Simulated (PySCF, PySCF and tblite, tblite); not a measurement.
**CF3COOCH3 (C₃H₃F₃O₂): conformers and averaged spectra**

Which conformers does CF3COOCH3 (C₃H₃F₃O₂) (`COC(=O)C(F)(F)F`) populate, and what do their averaged NMR parameters look like?

Programs: PySCF 2.14.0 with density-fitted response routines of our own, and tblite 0.8.0. All values are computed, except where a source is named. Atoms count from 0 throughout.

## 1. The molecule as given

11 atoms, charge 0, multiplicity 1; geometry from: MMFF94s geometry.

Bonds of the start (Å): C0–H10 1.10, C0–H8 1.09, C0–H9 1.10, C0–O1 1.42, C2–C4 1.52, C2–O3 1.22, C4–F5 1.35, C4–F6 1.37, C4–F7 1.37, O1–C2 1.39.

## 2. GFN2-xTB relaxation, conformer 1

Job settings and geometry (Å):

```
{"job": {"xc": "GFN2-xTB", "basis": "xTB", "kind": "relax"}, "charge": 0, "multiplicity": 1}
C     -1.875700    -0.024300    -0.234000
O     -0.516000     0.140300    -0.604500
C      0.381400    -0.102400     0.431800
O      0.029200    -0.409900     1.555300
C      1.809600     0.090800    -0.042400
F      2.729300    -0.128700     0.925100
F      2.134000    -0.746300    -1.077300
F      2.046600     1.360500    -0.506600
H     -2.488200     0.184700    -1.115800
H     -2.084700    -1.050500     0.091800
H     -2.160200     0.688200     0.550700
```

Run with:

```sh
$ OMP_NUM_THREADS=1 python ens_run.py task.json out
```

The driver reads the study from task.json and runs its stages one after another.

The program printed:

```text
step      E/eV     max force
  0    -823.67823    2.747
  1    -823.84469    2.351
  2    -823.85439    1.758
  3    -823.87957    0.314
  4    -823.88384    0.257
  5    -823.89296    0.409
  6    -823.89677    0.279
  7    -823.89857    0.078
  8    -823.89935    0.094
  9    -823.89988    0.083
 10    -823.90023    0.049
 11    -823.90049    0.058
 12    -823.90070    0.064
 13    -823.90096    0.073
 14    -823.90130    0.056
 15    -823.90174    0.070
 16    -823.90224    0.065
 17    -823.90266    0.059
 18    -823.90291    0.044
 19    -823.90303    0.022
 20    -823.90303    0.022
 21    -823.90307    0.016
 22    -823.90312    0.010
 23    -823.90313    0.015
 24    -823.90313    0.005
 25    -823.90313    0.002
```

The energy fell by 0.225 eV, and the atoms moved 0.05 Å (root mean square).

## 3. Shieldings, conformer 1: KT2/pcSseg-1 in cyclohexane

Job settings and geometry (Å):

```
{"job": {"xc": "KT2", "basis": "pcSseg-1", "solvent": "cyclohexane", "kind": "nmr", "pop": true}, "charge": 0, "multiplicity": 1}
C     -1.876471    -0.020665    -0.240155
O     -0.486211     0.120526    -0.537994
C      0.349695    -0.104459     0.450704
O      0.085819    -0.413710     1.573046
C      1.808053     0.096789    -0.062074
F      2.699073    -0.124784     0.899571
F      2.083754    -0.735153    -1.073077
F      1.993757     1.343668    -0.510654
H     -2.402872     0.200715    -1.164073
H     -2.086116    -1.038470     0.091807
H     -2.163057     0.678213     0.546934
```

The program printed:

```text
coarse grid: 10552 points
cycle   1  E = -573.5216329728  dE =  1.498e+00  |g| = 1.453e+00  |ddm| = 2.956e+00
cycle   2  E = -571.9692582541  dE =  1.552e+00  |g| = 3.267e+00  |ddm| = 2.962e+00
cycle   3  E = -573.8112284201  dE = -1.842e+00  |g| = 5.643e-01  |ddm| = 2.488e+00
cycle   4  E = -573.8546339845  dE = -4.341e-02  |g| = 3.218e-01  |ddm| = 5.471e-01
cycle   5  E = -573.8732752049  dE = -1.864e-02  |g| = 5.415e-02  |ddm| = 2.006e-01
cycle   6  E = -573.8738386518  dE = -5.634e-04  |g| = 1.563e-02  |ddm| = 4.699e-02
cycle   7  E = -573.8738752050  dE = -3.655e-05  |g| = 6.533e-03  |ddm| = 1.057e-02
cycle   8  E = -573.8738825284  dE = -7.323e-06  |g| = 9.816e-04  |ddm| = 4.272e-03
final grid: 106968 points
cycle   9  E = -574.0829132987  dE = -1.864e-04  |g| = 4.364e-02  |ddm| = 5.706e-02
cycle  10  E = -574.0823203637  dE =  5.929e-04  |g| = 7.585e-02  |ddm| = 6.316e-02
cycle  11  E = -574.0831860115  dE = -8.656e-04  |g| = 7.708e-03  |ddm| = 4.116e-02
cycle  12  E = -574.0831966583  dE = -1.065e-05  |g| = 1.848e-03  |ddm| = 5.645e-03
cycle  13  E = -574.0831972772  dE = -6.189e-07  |g| = 4.871e-04  |ddm| = 1.348e-03
cycle  14  E = -574.0831973242  dE = -4.698e-08  |g| = 1.683e-04  |ddm| = 4.107e-04
cycle  15  E = -574.0831973294  dE = -5.260e-09  |g| = 3.061e-05  |ddm| = 1.022e-04
cycle  16  E = -574.0831973296  dE = -1.646e-10  |g| = 7.226e-06  |ddm| = 1.965e-05
converged SCF energy = -574.0831973296

GIAO shielding tensors (ppm)
atom      isotropic    diamagn.    paramagn.     s11        s22        s33       span
  0 C      130.140     245.724    -115.583     97.711    113.480    179.230     81.518
  1 O      142.434     401.641    -259.208    -31.135    217.844    240.592    271.728
  2 C       29.831     254.418    -224.587    -59.815     65.174     84.133    143.948
  3 O      -62.230     403.118    -465.348   -284.545   -214.370    312.226    596.771
  4 C       61.081     243.336    -182.254     44.600     59.942     78.702     34.101
  5 F      250.542     469.604    -219.062    175.973    243.847    331.805    155.833
  6 F      239.768     474.066    -234.298    160.165    225.833    333.306    173.140
  7 F      239.645     474.051    -234.406    160.022    225.689    333.225    173.203
  8 H       27.489      28.368      -0.879     23.936     25.895     32.635      8.700
  9 H       27.442      29.013      -1.571     23.753     25.239     33.332      9.579
 10 H       27.441      29.014      -1.573     23.754     25.239     33.331      9.578
```

Run time: 16 s. Hardware: 1 thread of Arm Neoverse V2, shared host; peak memory 0.8 GiB.

Key values: HOMO -7.45 eV, LUMO -1.89 eV; dipole 3.33 D.

Orbitals, density, ELF and potential are computed afterwards from the orbital file.

Frontier orbitals at KT2/pcSseg-1, with the share of their density that lies nearest to each atom:

| orbital | energy (eV) | lies on |
| --- | --- | --- |
| HOMO | -7.45 | O3 69 %; O1 10 %; C4 7 % |
| LUMO | -1.89 | C2 41 %; O3 27 %; O1 12 % |

ELF in a plane through or near 7 of the atoms.

Ten even steps from '0' (0.00) to '9' (1.00):
```
0000000000000000000000000000
0000000000000000000000000000
0000000000000000000000000000
0000000000023321000000000000
0000000000367875300000000000
0000012300389788610000000000
0000146740178468600000000000
0000378872047774101210000000
0001586363352251025630000000
0001578763882364344541000000
0000111327474663757364200000
0000000144310563757999820000
0000000011100698618999940000
0000000000000476306999920000
0000000000000122002899500000
0000000000000000000120000000
0000000000000000000000000000
0000000000000000000000000000
0000000000000000000000000000
0000000000000000000000000000
```
The map spans 10.7 Å across and 8.4 Å up, centred on the molecule. Atoms in the plane (x, y in Å): C0 (1.9, -0.2), O1 (0.5, -0.5), C2 (-0.4, 0.5), O3 (-0.1, 1.6), C4 (-1.8, -0.2), F5 (-2.7, 0.8), H8 (2.4, -1.1).

On the surface of density 0.002 e/bohr³ the electrostatic potential runs from -1.30 V near O3 to 1.44 V near H8.

## 4. Single-point energy, conformer 1: B3LYP/def2-SVP in cyclohexane

The job, as its differences from that of step 3:

```diff
@@ -1,2 +1,2 @@
-{"job": {"xc": "KT2", "basis": "pcSseg-1", "solvent": "cyclohexane", "kind": "nmr", "pop": true}, "charge": 0, "multiplicity": 1}
+{"job": {"xc": "B3LYP", "basis": "def2-SVP", "solvent": "cyclohexane", "kind": "sp"}, "charge": 0, "multiplicity": 1}
 C     -1.876471    -0.020665    -0.240155
```

The program printed:

```text
coarse grid: 10552 points
cycle   1  E = -565.2779124738  dE =  1.452e+00  |g| = 1.303e+00  |ddm| = 3.591e+00
cycle   2  E = -564.4477729768  dE =  8.301e-01  |g| = 2.525e+00  |ddm| = 2.673e+00
cycle   3  E = -565.5599175318  dE = -1.112e+00  |g| = 3.531e-01  |ddm| = 1.949e+00
cycle   4  E = -565.5787709997  dE = -1.885e-02  |g| = 1.670e-01  |ddm| = 3.597e-01
cycle   5  E = -565.5837832058  dE = -5.012e-03  |g| = 2.173e-02  |ddm| = 1.144e-01
cycle   6  E = -565.5838684833  dE = -8.528e-05  |g| = 8.229e-03  |ddm| = 2.182e-02
cycle   7  E = -565.5838800168  dE = -1.153e-05  |g| = 2.048e-03  |ddm| = 6.202e-03
cycle   8  E = -565.5838807468  dE = -7.300e-07  |g| = 4.316e-04  |ddm| = 1.686e-03
final grid: 106968 points
cycle   9  E = -565.6746178839  dE = -3.160e-05  |g| = 5.730e-03  |ddm| = 1.914e-02
cycle  10  E = -565.6746120710  dE =  5.813e-06  |g| = 8.126e-03  |ddm| = 9.322e-03
cycle  11  E = -565.6746239036  dE = -1.183e-05  |g| = 1.129e-03  |ddm| = 5.639e-03
cycle  12  E = -565.6746241390  dE = -2.354e-07  |g| = 2.829e-04  |ddm| = 9.334e-04
cycle  13  E = -565.6746241500  dE = -1.106e-08  |g| = 1.349e-04  |ddm| = 2.745e-04
cycle  14  E = -565.6746241537  dE = -3.691e-09  |g| = 1.915e-05  |ddm| = 1.093e-04
cycle  15  E = -565.6746241538  dE = -6.003e-11  |g| = 7.518e-06  |ddm| = 1.756e-05
converged SCF energy = -565.6746241538
```

Run time: 6 s. Hardware: 1 thread of Arm Neoverse V2, shared host; peak memory 0.65 GiB.

This run: HOMO -8.52 eV, LUMO -0.88 eV; dipole 3.26 D.

## 5. Couplings, conformer 1: B3LYP/pcJ-1+6-31G*

The job, as its differences from that of step 4:

```diff
@@ -1,2 +1,2 @@
-{"job": {"xc": "B3LYP", "basis": "def2-SVP", "solvent": "cyclohexane", "kind": "sp"}, "charge": 0, "multiplicity": 1}
+{"job": {"xc": "B3LYP", "basis": {"default": "6-31G*", "H": "pcJ-1", "F": "pcJ-1"}, "nuclei": ["H", "F", "P", "Si", "B"], "kind": "j"}, "charge": 0, "multiplicity": 1}
 C     -1.876471    -0.020665    -0.240155
```

The program printed:

```text
coarse grid: 10552 points
cycle   1  E = -565.8208527202  dE =  1.495e+00  |g| = 1.302e+00  |ddm| = 3.210e+00
cycle   2  E = -564.9394145924  dE =  8.814e-01  |g| = 2.598e+00  |ddm| = 2.389e+00
cycle   3  E = -566.0890922505  dE = -1.150e+00  |g| = 3.919e-01  |ddm| = 1.837e+00
cycle   4  E = -566.1126587731  dE = -2.357e-02  |g| = 1.791e-01  |ddm| = 3.816e-01
cycle   5  E = -566.1184392430  dE = -5.780e-03  |g| = 2.379e-02  |ddm| = 1.181e-01
cycle   6  E = -566.1185452153  dE = -1.060e-04  |g| = 8.273e-03  |ddm| = 2.090e-02
cycle   7  E = -566.1185563964  dE = -1.118e-05  |g| = 2.340e-03  |ddm| = 5.340e-03
cycle   8  E = -566.1185573261  dE = -9.297e-07  |g| = 4.802e-04  |ddm| = 1.757e-03
final grid: 106968 points
cycle   9  E = -566.1032465155  dE = -1.230e-04  |g| = 6.607e-03  |ddm| = 1.533e-02
cycle  10  E = -566.1032396358  dE =  6.880e-06  |g| = 9.219e-03  |ddm| = 8.794e-03
cycle  11  E = -566.1032538429  dE = -1.421e-05  |g| = 1.437e-03  |ddm| = 5.410e-03
cycle  12  E = -566.1032541704  dE = -3.275e-07  |g| = 5.987e-04  |ddm| = 1.279e-03
cycle  13  E = -566.1032542273  dE = -5.686e-08  |g| = 2.200e-04  |ddm| = 4.907e-04
cycle  14  E = -566.1032542370  dE = -9.703e-09  |g| = 3.080e-05  |ddm| = 1.656e-04
cycle  15  E = -566.1032542372  dE = -1.783e-10  |g| = 7.623e-06  |ddm| = 2.400e-05
converged SCF energy = -566.1032542372

Indirect spin-spin couplings (Hz)
  i      j    bonds     total        FC       PSO       DSO        SD
  5 F    6 F    2     57.098    31.000   -26.624    -0.330    53.052
  5 F    7 F    2     57.620    31.123   -26.313    -0.330    53.139
  5 F    8 H    5      0.534     0.751     0.980    -1.260     0.064
  5 F    9 H    5     -0.410    -0.243     0.749    -0.932     0.017
  5 F   10 H    5     -0.412    -0.245     0.751    -0.936     0.018
  6 F    7 F    2    103.297    38.401     2.714    -0.277    62.459
  6 F    8 H    5     -0.186     0.009     0.460    -0.642    -0.012
  6 F    9 H    5      0.595     0.708     0.433    -0.473    -0.074
  6 F   10 H    5      0.690     0.905     0.974    -1.183    -0.007
  7 F    8 H    5     -0.185     0.009     0.464    -0.646    -0.012
  7 F    9 H    5      0.686     0.899     0.975    -1.183    -0.005
  7 F   10 H    5      0.606     0.718     0.432    -0.469    -0.074
  8 H    9 H    2    -11.392   -10.718     2.022    -2.697         -
  8 H   10 H    2    -11.394   -10.719     2.022    -2.697         -
  9 H   10 H    2    -13.227   -12.711     1.840    -2.355         -
```

It took 26 s on 1 thread of Arm Neoverse V2, shared host; peak memory 0.83 GiB.

In short: HOMO -8.50 eV, LUMO -0.92 eV; dipole 3.16 D.

## 6. Excited states, conformer 1: B3LYP/def2-SVPD in cyclohexane

The job, as its differences from that of step 5:

```diff
@@ -1,2 +1,2 @@
-{"job": {"xc": "B3LYP", "basis": {"default": "6-31G*", "H": "pcJ-1", "F": "pcJ-1"}, "nuclei": ["H", "F", "P", "Si", "B"], "kind": "j"}, "charge": 0, "multiplicity": 1}
+{"job": {"xc": "B3LYP", "basis": "def2-SVPD", "nstates": 6, "ntriplets": 0, "solvent": "cyclohexane", "kind": "uv"}, "charge": 0, "multiplicity": 1}
 C     -1.876471    -0.020665    -0.240155
```

The program printed:

```text
coarse grid: 10552 points
cycle   1  E = -565.3549338694  dE =  1.444e+00  |g| = 1.222e+00  |ddm| = 4.349e+00
cycle   2  E = -564.5810590970  dE =  7.739e-01  |g| = 2.424e+00  |ddm| = 3.100e+00
cycle   3  E = -565.6050766358  dE = -1.024e+00  |g| = 3.339e-01  |ddm| = 2.236e+00
cycle   4  E = -565.6217130260  dE = -1.664e-02  |g| = 1.588e-01  |ddm| = 3.937e-01
cycle   5  E = -565.6262122762  dE = -4.499e-03  |g| = 2.135e-02  |ddm| = 1.426e-01
cycle   6  E = -565.6262874226  dE = -7.515e-05  |g| = 8.903e-03  |ddm| = 3.209e-02
cycle   7  E = -565.6263008066  dE = -1.338e-05  |g| = 1.770e-03  |ddm| = 8.400e-03
cycle   8  E = -565.6263013481  dE = -5.415e-07  |g| = 4.965e-04  |ddm| = 2.128e-03
final grid: 106968 points
cycle   9  E = -565.7170652613  dE = -3.633e-05  |g| = 5.727e-03  |ddm| = 7.206e-02
cycle  10  E = -565.7170592670  dE =  5.994e-06  |g| = 8.246e-03  |ddm| = 1.373e-02
cycle  11  E = -565.7170711887  dE = -1.192e-05  |g| = 1.094e-03  |ddm| = 7.219e-03
cycle  12  E = -565.7170714057  dE = -2.169e-07  |g| = 2.960e-04  |ddm| = 1.171e-03
cycle  13  E = -565.7170714171  dE = -1.140e-08  |g| = 1.527e-04  |ddm| = 3.427e-04
cycle  14  E = -565.7170714218  dE = -4.694e-09  |g| = 2.139e-05  |ddm| = 1.519e-04
cycle  15  E = -565.7170714218  dE = -7.572e-11  |g| = 8.839e-06  |ddm| = 3.231e-05
converged SCF energy = -565.7170714218

Static polarisability (au): isotropic 51.732, principal 42.471 52.892 59.832

Singlet excitations
state   eV       nm        f      main configurations
  1   5.7227    216.7   0.00133   H->L 0.99
  2   7.5798    163.6   0.13943   H-1->L 0.93
  3   7.9757    155.5   0.00012   H-2->L 0.98
  4   8.2601    150.1   0.03609   H->L+1 0.96
  5   8.6992    142.5   0.02723   H-1->L+1 0.98
  6   9.0681    136.7   0.02600   H->L+2 0.97
```

Run time: 32 s. Hardware: 1 thread of Arm Neoverse V2, shared host; peak memory 0.87 GiB.

This run: HOMO -8.93 eV, LUMO -1.34 eV; dipole 3.51 D; S1 5.72 eV.

(Continued in part 2 of 2.)
